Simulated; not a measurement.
**TaO2: magnetic states**

Aim, for TaO2: relax the cell, then find which magnetic order is lowest.

Method: DFT PBE, scalar-relativistic, plane waves, PAW.

## (1) The starting structure

It takes space group P-3m1 (No. 164, trigonal). The conventional cell has a = 2.889 Å, b = 2.889 Å, c = 4.590 Å, α = 90.00°, β = 90.00°, γ = 120.00°. Ta (site symmetry -3m) has 6 O at 2.02 Å as nearest neighbours. O (site symmetry 3m) has 3 Ta at 2.02 Å as nearest neighbours.

Structure file:

```xyz
3
Lattice="2.8886 0.0000 0.0000 -1.4443 2.5016 0.0000 0.0000 0.0000 4.5895" Properties=species:S:1:pos:R:3 pbc="T T T"
Ta    0.0000    0.0000    0.0000
O     0.0000    1.6677    1.1398
O     1.4443    0.8339    3.4498
```

This is a hypothetical structure, made by putting the elements on a prototype's sites.

## (2) A first look at the start

input.yaml

```yaml
crystal:
  lattice:
    - [2.8886, 0.0, 0.0]
    - [-1.4443, 2.5016009814, 0.0]
    - [0.0, 0.0, 4.5895292029]
  atoms:
    - { symbol: Ta, position: [0.0, 0.0, 0.0], spin: 1.0 }
    - { symbol: O, position: [0.3333333333, 0.6666666667, 0.2483402003] }
    - { symbol: O, position: [0.6666666667, 0.3333333333, 0.7516597997] }
basis:
  ecutwfc: 420
kpoints:
  mp_grid: { grid: [6, 6, 4] }
hamiltonian:
  xc: pbe
scf:
  occupations: { method: gaussian, width: 0.1 }
  lower_state_search: "off"
output:
  forces: true
  stress: true
  eigenvalues: true
  populations: true
magnetization:
  spin_polarized: true
```

Launch:

```bash
$ dft run input.yaml --threads 1 --pin off --max-ram 2560MiB --backend cpu --events-out ev --progress --plain --runs-dir out
```

What it wrote, shortened:

```text
Warning: RAYON_NUM_THREADS=1 ignored (pool sized by the plan → 1); use --threads N
[...]
Pseudopotentials: kind: paw
Pseudopotential: Ta, paw, valence charge 13, recommended cutoff 420 eV (normal), Ta.paw
Pseudopotential: O, paw, valence charge 6, recommended cutoff 420 eV (normal), O.paw
Functional definition: PBE
[...]
Crystal: 3 atoms, lattice volume = 33.165 Å³
Basis set: ecut = 420 eV, 627 PW (Γ), exchange–correlation on 40×40×64 points (8 copies of the dense FFT grid, shifted against one another)
Bands: 17, of which v1, the nominal top of the filled ones, is band 13 counted from 1 (12 counted from 0)
Symmetry: 12 space group operations
Space group: P-3m1 (ITA 164), of the structure as read, at distance tolerance 3.2e-5 Å
[...]
  atom   2  O      0.00000000    -0.00000000     1.06973078
  atom   3  O     -0.00000000     0.00000000    -1.06973078
[...]
--- Stress (GPa, compression-positive) ---
       38.835757       0.000000       0.000000
        0.000000      38.835757      -0.000000
        0.000000      -0.000000      20.121717
  P = ⅓ Tr σ = 32.5977 GPa (325.977 kbar)
--- Band table (eV; the first three rows and the last of 48) ---
  k-point 0 ↑: bands = ["-55.1269", "-21.9178", "-21.3221", "-21.3221", "-7.3723", "-4.9218", "5.2494", "6.9573", "6.9573", "10.4488", "10.4488", "10.6065", "14.7654", "14.7654", "15.8471", "17.8073", "20.0866"]
[...]
--- Löwdin populations: 3 sites ---
  site symbol       q [e]    m [muB]
     0     Ta     11.7000     0.2912
     1      O      6.5834     0.0481
     2      O      6.5834     0.0481
  spilling = 0.005327 (of n_electrons = 25.000000)
```

Wall time 3.6 s (1 thread of Intel Xeon Platinum 8259CL at 2.50GHz (Skylake/Cascade Lake), shared host); peak memory 0.35 GiB.

Site by site:

```tsv
atom	moment in the atom's sphere (μB)	Löwdin electrons
Ta1	0.13	11.70
O2	0.04	6.58
O3	0.04	6.58
```

From the probe: pressure 32.6 GPa, largest force 1.07 eV/Å, gap on this mesh none (metal). With stress or forces this large, a rough relaxation on a coarse mesh goes ahead of the careful one.

## (3) Coarse relaxation

input.yaml, as its differences from that of step 2:

```diff
@@ -6,3 +6,3 @@
   atoms:
-    - { symbol: Ta, position: [0.0, 0.0, 0.0], spin: 1.0 }
+    - { symbol: Ta, position: [0.0, 0.0, 0.0], spin: 0.14 }
     - { symbol: O, position: [0.3333333333, 0.6666666667, 0.2483402003] }
@@ -17,3 +17,2 @@
   occupations: { method: gaussian, width: 0.1 }
-  lower_state_search: "off"
 output:
@@ -25 +24,6 @@
   spin_polarized: true
+relax:
+  adjacent_minimum: "off"
+  f_tol: 0.05
+  max_steps: 80
+  cell: { stress_tol: 0.5 }
```

Launch:

```bash
$ dft run input.yaml --threads 1 --pin off --max-ram 2560MiB --backend cpu --events-out ev --progress --plain --runs-dir out
```

What it wrote:

```text
Warning: RAYON_NUM_THREADS=1 ignored (pool sized by the plan → 1); use --threads N
Engine: dft, x86_64-unknown-linux-gnu
[... 4 set-up lines as earlier in the session ...]
  parameter kappa = 0.804
  parameter beta = 0.06672455060314922
  exchange = pbe_x(kappa = kappa, mu = beta*pi^2/3)
  correlation = pbe_c(beta = beta)
Crystal: 3 atoms, lattice volume = 33.165 Å³
Basis set: ecut = 420 eV, 627 PW (Γ), exchange–correlation on 40×40×64 points (8 copies of the dense FFT grid, shifted against one another)
Bands: 17, of which v1, the nominal top of the filled ones, is band 13 counted from 1 (12 counted from 0)
[... 2 set-up lines as earlier in the session ...]
Magnetic group: BNS 164.85 (UNI 1315), of the structure as read, at distance tolerance 3.2e-5 Å
k-points: 24 of 144
Non-local potential: Ta, projectors of the file, l = 0: 3, l = 1: 2, l = 2: 2, l = 3: 1
Non-local potential: O, projectors of the file, l = 0: 2, l = 1: 2, l = 2: 1
PAW form: soft (Blöchl's): semilocal exchange-correlation on the pseudo side does not see the compensation charge
PAW one-centre angular grid: Ta, 590 points (default); XC on 64 Gauss nodes
PAW one-centre angular grid: O, 110 points (default); XC on 64 Gauss nodes
Initial density: superposition of atomic densities (chi_scale 0.1, normalization cell, long waves kept (reshape's long-wave potential 0.05 eV rms))
Starting moments: Σ|m| = 0.14 μB on 1 of 3 sites
Initial wavefunctions: pseudopotential atomic-orbital guess
Functional: x = pbe(κ = 0.804, μ = 0.2195149727645171), c = pbe(β = 0.06672455060314922)
SCF iter   1: F=—  HF=-11069.107413 eV  |F-HF|=—  |Δ(HF+E_count)|=         —  Δρ=3.09e-2 (↑3.01e-2 ↓3.09e-2)  dr2=2.06e0  dr2_m=7.18e-4  M=0.134 μB ∫|m|=0.134 μB  β_m=0.30  ethr=3.10e-3  ⟨swp⟩=5.8  Hψ=4518  notcnv=0
Mixer restart at iter 1: flushing history
preconditioner: auto → none  [metal: Δε(μ)=0.016 eV  Ē_g=12.990 eV  σ=0.100 eV  W_gap=0.09  n_scr=8 (ndim 8)  ℏωp=26.6 eV  f_vac=0.000  D(μ)=3.46/eV (n_scr^D=36)  sad-step TF]
SCF iter   2: F=—  HF=-11069.000864 eV  |F-HF|=—  |Δ(HF+E_count)|=   1.07e-1  Δρ=2.42e-2 (↑2.36e-2 ↓2.42e-2)  dr2=1.49e0  dr2_m=4.37e-4  M=0.138 μB ∫|m|=0.138 μB  β_m=0.49  ethr=3.10e-3  ⟨swp⟩=1.0  Hψ=1200  notcnv=0
SCF iter   3: F=—  HF=-11068.568424 eV  |F-HF|=—  |Δ(HF+E_count)|=   4.32e-1  Δρ=7.31e-3 (↑7.31e-3 ↓6.76e-3)  dr2=7.03e-2  dr2_m=8.01e-5  M=0.161 μB ∫|m|=0.161 μB  β_m=0.61  ethr=3.10e-3  ⟨swp⟩=2.5  Hψ=1574  notcnv=0  defer=6
SCF iter   4: F=—  HF=-11068.582008 eV  |F-HF|=—  |Δ(HF+E_count)|=         —  Δρ=5.99e-3 (↑5.70e-3 ↓5.99e-3)  dr2=3.07e-2  dr2_m=5.06e-4  M=0.209 μB ∫|m|=0.209 μB  β_m=0.61  ethr=2.81e-4  ⟨swp⟩=2.0  Hψ=1789  notcnv=0  defer=7
Mixer restart at iter 4: flushing history
SCF iter   5: F=—  HF=-11068.583420 eV  |F-HF|=—  |Δ(HF+E_count)|=   1.41e-3  Δρ=5.89e-3 (↑5.89e-3 ↓5.52e-3)  dr2=4.59e-2  dr2_m=3.25e-4  M=0.231 μB ∫|m|=0.231 μB  β_m=0.41  ethr=1.23e-4  ⟨swp⟩=2.0  Hψ=1459  notcnv=0  defer=7
SCF iter   6: F=—  HF=-11068.577656 eV  |F-HF|=—  |Δ(HF+E_count)|=   5.76e-3  Δρ=1.60e-3 (↑1.60e-3 ↓1.56e-3)  dr2=1.05e-3  dr2_m=5.12e-4  M=0.246 μB ∫|m|=0.246 μB  β_m=0.73  ethr=1.23e-4  ⟨swp⟩=2.1  Hψ=1435  notcnv=0  defer=7
SCF iter   7: F=—  HF=-11068.580099 eV  |F-HF|=—  |Δ(HF+E_count)|=   2.44e-3  Δρ=1.14e-3 (↑1.01e-3 ↓1.14e-3)  dr2=7.93e-5  dr2_m=3.36e-4  M=0.311 μB ∫|m|=0.311 μB  β_m=0.86  ethr=4.18e-6  ⟨swp⟩=2.2  Hψ=1402  notcnv=0  defer=7
SCF iter   8: F=—  HF=-11068.580379 eV  |F-HF|=—  |Δ(HF+E_count)|=   2.79e-4  Δρ=8.20e-4 (↑8.20e-4 ↓7.61e-4)  dr2=4.80e-5  dr2_m=1.85e-4  M=0.346 μB ∫|m|=0.346 μB  β_m=0.93  ethr=3.17e-7  ⟨swp⟩=3.1  Hψ=1616  notcnv=0  defer=7
SCF iter   9: F=—  HF=-11068.580593 eV  |F-HF|=—  |Δ(HF+E_count)|=   2.15e-4  Δρ=9.99e-5 (↑9.99e-5 ↓9.84e-5)  dr2=4.03e-6  dr2_m=3.14e-7  M=0.393 μB ∫|m|=0.393 μB  β_m=0.88  ethr=1.92e-7  ⟨swp⟩=2.9  Hψ=1630  notcnv=0  defer=7
SCF iter  10: F=—  HF=-11068.580587 eV  |F-HF|=—  |Δ(HF+E_count)|=   6.14e-6  Δρ=2.00e-5 (↑1.31e-5 ↓2.00e-5)  dr2=1.65e-7  dr2_m=2.43e-8  M=0.395 μB ∫|m|=0.395 μB  β_m=0.87  ethr=1.61e-8  ⟨swp⟩=2.2  Hψ=1417  notcnv=0  defer=7
SCF iter  11: F=—  HF=-11068.580587 eV  |F-HF|=—  |Δ(HF+E_count)|=   2.58e-8  Δρ=7.57e-6 (↑7.48e-6 ↓7.57e-6)  dr2=4.25e-9  dr2_m=1.58e-8  M=0.394 μB ∫|m|=0.395 μB  β_m=0.88  ethr=6.61e-10  ⟨swp⟩=2.0  Hψ=1318  notcnv=0  defer=7
SCF iter  12: F=—  HF=-11068.580587 eV  |F-HF|=—  |Δ(HF+E_count)|=   1.68e-8  Δρ=1.34e-6 (↑1.14e-6 ↓1.34e-6)  dr2=1.22e-10  dr2_m=4.23e-10  M=0.395 μB ∫|m|=0.395 μB  β_m=0.90  ethr=1.70e-11  ⟨swp⟩=3.1  Hψ=1680  notcnv=0  defer=7
SCF iter  13: F=-11068.580587 eV  HF=-11068.580587 eV  |F-HF|=1.64e-11  |Δ(HF+E_count)|=  8.19e-11  Δρ=2.65e-7 (↑2.65e-7 ↓2.05e-7)  dr2=3.58e-12  dr2_m=1.54e-11  M=0.395 μB ∫|m|=0.395 μB  ethr=1.00e-12  ⟨swp⟩=2.0  Hψ=2632  notcnv=0
SCF 1 converged in 13 iterations: F = -11068.580587 eV  dr2 = 3.58e-12
relax step   1: F+E_penalty+E_count = -11068.58058719 eV  Δ(F+E_penalty+E_count) = +0.000e0 eV  max|allowed force component| = 1.070e0 eV/Å  Δτ_max = 0.0000 Å  P = +32.598 GPa  Ω = 33.165 Å³  (13 SCF iters, dr2 threshold 1.00e-7 eV, accepted)
[... from here on, the SCF cycles and remarks between the steps are left out ...]
relax step   2: F+E_penalty+E_count = -11068.97829103 eV  Δ(F+E_penalty+E_count) = -3.977e-1 eV  max|allowed force component| = 4.977e-2 eV/Å  Δτ_max = 0.0449 Å  P = +3.485 GPa  Ω = 37.120 Å³  energy of the carried Pulay correction = -1.658e-2 eV  (10 SCF iters, dr2 threshold 3.00e-7 eV, accepted)
relax step   3: F+E_penalty+E_count = -11068.99188953 eV  Δ(F+E_penalty+E_count) = -1.360e-2 eV  max|allowed force component| = 7.198e-2 eV/Å  Δτ_max = 0.0506 Å  P = +1.002 GPa  Ω = 38.931 Å³  energy of the carried Pulay correction = -2.357e-2 eV  (8 SCF iters, dr2 threshold 3.00e-7 eV, accepted)
relax step   4: F+E_penalty+E_count = -11068.99204146 eV  Δ(F+E_penalty+E_count) = -1.519e-4 eV  max|allowed force component| = 1.617e-2 eV/Å  Δτ_max = 0.0010 Å  P = +0.107 GPa  Ω = 39.023 Å³  energy of the carried Pulay correction = -2.392e-2 eV  (6 SCF iters, dr2 threshold 3.00e-7 eV, accepted)
relax step   5: F+E_penalty+E_count = -11069.05254145 eV  Δ(F+E_penalty+E_count) = -6.050e-2 eV  max|allowed force component| = 1.395e-2 eV/Å  Δτ_max = 0.0000 Å  P = +2.363 GPa  Ω = 39.023 Å³  stress off target by 2.46e0 GPa  SCF on the basis re-selected at this cell (its energy is not comparable with the rows above)  (7 SCF iters)
relax step   6: F+E_penalty+E_count = -11069.06007614 eV  Δ(F+E_penalty+E_count) = -7.535e-3 eV  max|allowed force component| = 2.805e-2 eV/Å  Δτ_max = 0.0310 Å  P = +0.966 GPa  Ω = 40.316 Å³  energy of the carried Pulay correction = -5.910e-3 eV  (8 SCF iters, dr2 threshold 3.00e-7 eV, accepted)
relax step   7: F+E_penalty+E_count = -11069.05886996 eV  Δ(F+E_penalty+E_count) = +1.206e-3 eV  max|allowed force component| = 6.243e-2 eV/Å  Δτ_max = 0.0199 Å  P = -0.236 GPa  Ω = 41.356 Å³  energy of the carried Pulay correction = -1.182e-2 eV  (8 SCF iters, dr2 threshold 3.00e-7 eV, accepted)
relax step   8: F+E_penalty+E_count = -11069.05777056 eV  Δ(F+E_penalty+E_count) = +1.099e-3 eV  max|allowed force component| = 1.738e-2 eV/Å  Δτ_max = 0.0080 Å  P = -0.032 GPa  Ω = 41.610 Å³  energy of the carried Pulay correction = -1.344e-2 eV  (7 SCF iters, dr2 threshold 2.44e-7 eV, accepted)
relax step   9: F+E_penalty+E_count = -11069.07549695 eV  Δ(F+E_penalty+E_count) = -1.773e-2 eV  max|allowed force component| = 1.894e-2 eV/Å  Δτ_max = 0.0000 Å  P = +0.187 GPa  Ω = 41.610 Å³  stress off target by 6.95e-1 GPa  SCF on the basis re-selected at this cell (its energy is not comparable with the rows above)  (6 SCF iters)
relax step  10: F+E_penalty+E_count = -11069.07513559 eV  Δ(F+E_penalty+E_count) = +3.614e-4 eV  max|allowed force component| = 1.444e-2 eV/Å  Δτ_max = 0.0208 Å  P = +0.069 GPa  Ω = 42.514 Å³  energy of the carried Pulay correction = -3.827e-3 eV  (7 SCF iters, dr2 threshold 3.00e-7 eV, accepted)
relax step  11: F+E_penalty+E_count = -11069.07264513 eV  Δ(F+E_penalty+E_count) = +2.490e-3 eV  max|allowed force component| = 1.057e-2 eV/Å  Δτ_max = 0.0155 Å  P = +0.086 GPa  Ω = 43.171 Å³  energy of the carried Pulay correction = -7.022e-3 eV  (8 SCF iters, accepted)
relax step  12: F+E_penalty+E_count = -11069.08143797 eV  Δ(F+E_penalty+E_count) = -8.793e-3 eV  max|allowed force component| = 9.736e-3 eV/Å  Δτ_max = 0.0000 Å  P = +0.189 GPa  Ω = 43.171 Å³  stress off target by 4.78e-1 GPa  SCF on the basis re-selected at this cell (its energy is not comparable with the rows above)  (6 SCF iters)
basis re-selected at this cell: Δ(F+E_penalty+E_count) = -8.793e-3 eV, ΔP = +0.103 GPa vs the last step (what re-selecting the basis moved, of the pressure what is left beyond the Pulay correction that the steps carried, after the strain that the cell walked since its last selection, with what the two solves' SCF thresholds leave and, on support functions, any second-order correction that the steps lacked; it is no measure of the basis error at this ecutwfc). This SCF's stress stands 4.78e-1 GPa from its target on what of the cell is left free (relax.cell.stress_tol is 5.00e-1 GPa) and its largest allowed force component is 9.74e-3 eV/Å (relax.f_tol is 5.00e-2 eV/Å): within both
SCF converged after 6 iterations
Magnetization: 0.4918 μB (12.7459 up, 12.2541 down)
Absolute magnetization: 0.4933 μB (∫|ρ↑−ρ↓|, with the PAW one-centre terms)
Spin contamination: 0.0007 ħ² per cell (⟨S²⟩ above its minimum at these occupations)
Per-site moments (μB) at R_I (Å): [(0.19174769117100246, 0.8590401069005618), (0.0320326070127446, 0.8590401069005618), (0.032032607012744595, 0.859040106900562)]
Free energy (F): -11069.081438 eV
Harris-Foulkes:  -11069.081438 eV  (|F-HF|=1.37e-9)
Internal energy: -11069.074175 eV  (E = F + TS)
E sigma→0 (E₀):  -11069.077807 eV
Entropy (-TS):   -0.007263 eV (-2.421 meV/atom)
Fermi energy:    10.337982 eV
--- Per-component energies (eV) ---
  E_band       = -254.889370
  E_kinetic    = 714.997857
  E_local      = -2164.559551  (includes V_loc(G=0)·N_el)
  E_nonlocal   = 109.734627
  E_hartree    = 830.137397
  E_xc         = -365.404568
  E_vxc        = -391.455732  (∫ρ·V_xc dr)
  E_paw        = -8712.401486  (= ΣΔE_a)
  E_vpaw       = -183.886492  (= ΣTr[D̂ρ^β])
  E_aug_tail   = 0.005121  (compensation charges beyond the density's cutoff)
  E_ewald      = -1481.583574
  E_smearing   = -0.007263  (= −TS)
  E_closure    = -0.000000  (closes the sum)
  Σ components = -11069.081438   (vs F -11069.081438, Δ=0.00e0)
--- Forces (eV/Å), atoms counted from 1 ---
  atom   1  Ta     0.00000000    -0.00000000     0.00000000
  atom   2  O      0.00000000    -0.00000000     0.00973600
  atom   3  O     -0.00000000     0.00000000    -0.00973600
  max |Σ_I F_I| component: 1.39e-17 eV/Å
--- Stress (GPa, compression-positive) ---
        0.044431      -0.000000       0.000000
       -0.000000       0.044431      -0.000000
       -0.000000      -0.000000       0.477809
  P = ⅓ Tr σ = 0.1889 GPa (1.889 kbar)
--- Band table (eV; the first three rows and the last of 48) ---
  k-point 0 ↑: bands = ["-59.7188", "-26.3225", "-26.0208", "-26.0208", "-10.9660", "-9.1406", "2.1748", "2.8600", "2.8600", "6.0320", "6.1422", "6.1422", "10.2474", "10.2474", "11.8020", "12.5977", "15.4802"]
  k-point 1 ↑: bands = ["-59.7188", "-26.3227", "-26.0207", "-26.0207", "-10.9451", "-9.1709", "2.3484", "2.8637", "2.8637", "5.6844", "6.1331", "6.1331", "10.2420", "10.2420", "11.8011", "13.1641", "15.5051"]
  k-point 2 ↑: bands = ["-59.7189", "-26.3230", "-26.0208", "-26.0208", "-10.9236", "-9.2018", "2.5524", "2.8668", "2.8668", "5.3225", "6.1235", "6.1235", "10.2365", "10.2365", "11.7996", "13.9701", "15.5295"]
  k-point 23 ↓: bands = ["-59.5000", "-26.3673", "-26.3673", "-25.8544", "-9.5939", "-9.5939", "3.1938", "3.1938", "3.5258", "4.9487", "4.9487", "5.4296", "11.3703", "11.9375", "11.9375", "16.1145", "16.1145"]
--- Relaxed structure (9 steps of the walk, 9 accepted, 3 SCFs on fresh bases) ---
  F+E_penalty+E_count = -11069.08143797 eV   max|allowed force component| = 9.736e-3 eV/Å   (the final SCF, on the basis selected at the relaxed cell)
  cell:  # Å, volume = 43.1708 Å³
    - [3.0624825054996934, 2.6781409124199144e-32, 8.083599510118651e-17]
    - [-1.5312412527498467, 2.6521876484081517, -4.041799755059326e-17]
    - [1.2843562977230503e-16, -1.1428818754579263e-32, 5.315114788624123]
  atoms:
    - { symbol: Ta, position: [1.744426858652445e-34, 3.3749033964222955e-35, -3.7797416669245334e-19] }
    - { symbol: O, position: [0.33333333333333337, 0.6666666666666667, 0.20701077170586238] }
    - { symbol: O, position: [0.6666666666666667, 0.33333333333333337, 0.7929892282941375] }
--- Löwdin populations: 3 sites ---
  site symbol       q [e]    m [muB]
     0     Ta     11.5939     0.4143
     1      O      6.6340     0.0337
     2      O      6.6340     0.0337
  spilling = 0.005525 (of n_electrons = 25.000000)
```

Run time: 32 s. Hardware: 1 thread of Intel Xeon Platinum 8259CL at 2.50GHz (Skylake/Cascade Lake), shared host; peak memory 0.39 GiB.

The steps of the relaxation:

| step | E - E(step 1) (eV/cell) | largest force component (eV/Å) | pressure (GPa) | volume (Å³) |
| --- | --- | --- | --- | --- |
| 1 | 0.0000 | 1.0697 | 32.60 | 33.16 |
| 2 | -0.3977 | 0.0498 | 3.49 | 37.12 |
| 3 | -0.4113 | 0.0720 | 1.00 | 38.93 |
| 4 | -0.4115 | 0.0162 | 0.11 | 39.02 |
| 5 | -0.4720 | 0.0139 | 2.36 | 39.02 |
| 6 | -0.4795 | 0.0281 | 0.97 | 40.32 |
| 7 | -0.4783 | 0.0624 | -0.24 | 41.36 |
| 8 | -0.4772 | 0.0174 | -0.03 | 41.61 |
| 9 | -0.4949 | 0.0189 | 0.19 | 41.61 |
| 10 | -0.4945 | 0.0144 | 0.07 | 42.51 |
| 11 | -0.4921 | 0.0106 | 0.09 | 43.17 |
| 12 | -0.5009 | 0.0097 | 0.19 | 43.17 |

Step 1 is the start. Steps 5, 9, 12 each repeat the geometry before them on a plane-wave basis chosen anew, so the energy can jump there without any move. The walk judges its steps with a correction for the finite basis (Pulay term) that this column leaves out, so accepted steps can climb here and lower ones be refused.

|  | before | after | change |
| --- | --- | --- | --- |
| a (Å) | 2.889 | 3.062 | +6.0 % |
| b (Å) | 2.889 | 3.062 | +6.0 % |
| c (Å) | 4.590 | 5.315 | +15.8 % |
| volume (Å³/atom) | 11.05 | 14.39 | +30.2 % |
| shortest distance (Å) | 2.020 | 2.083 | +3.1 % |
| space group (0.01 Å) | P-3m1 | P-3m1 | same |

The end holds layers, chains or molecules that no bond joins, and this functional has no dispersion term, so the space between them comes out too large.

Forces and stress were held to the start's 12 operations: a distortion of lower symmetry was not tested.

Per atom:

```tsv
atom	moment in the atom's sphere (μB)	Löwdin electrons
Ta1	0.19	11.59
O2	0.03	6.63
O3	0.03	6.63
```

[end of part 1 of 3]
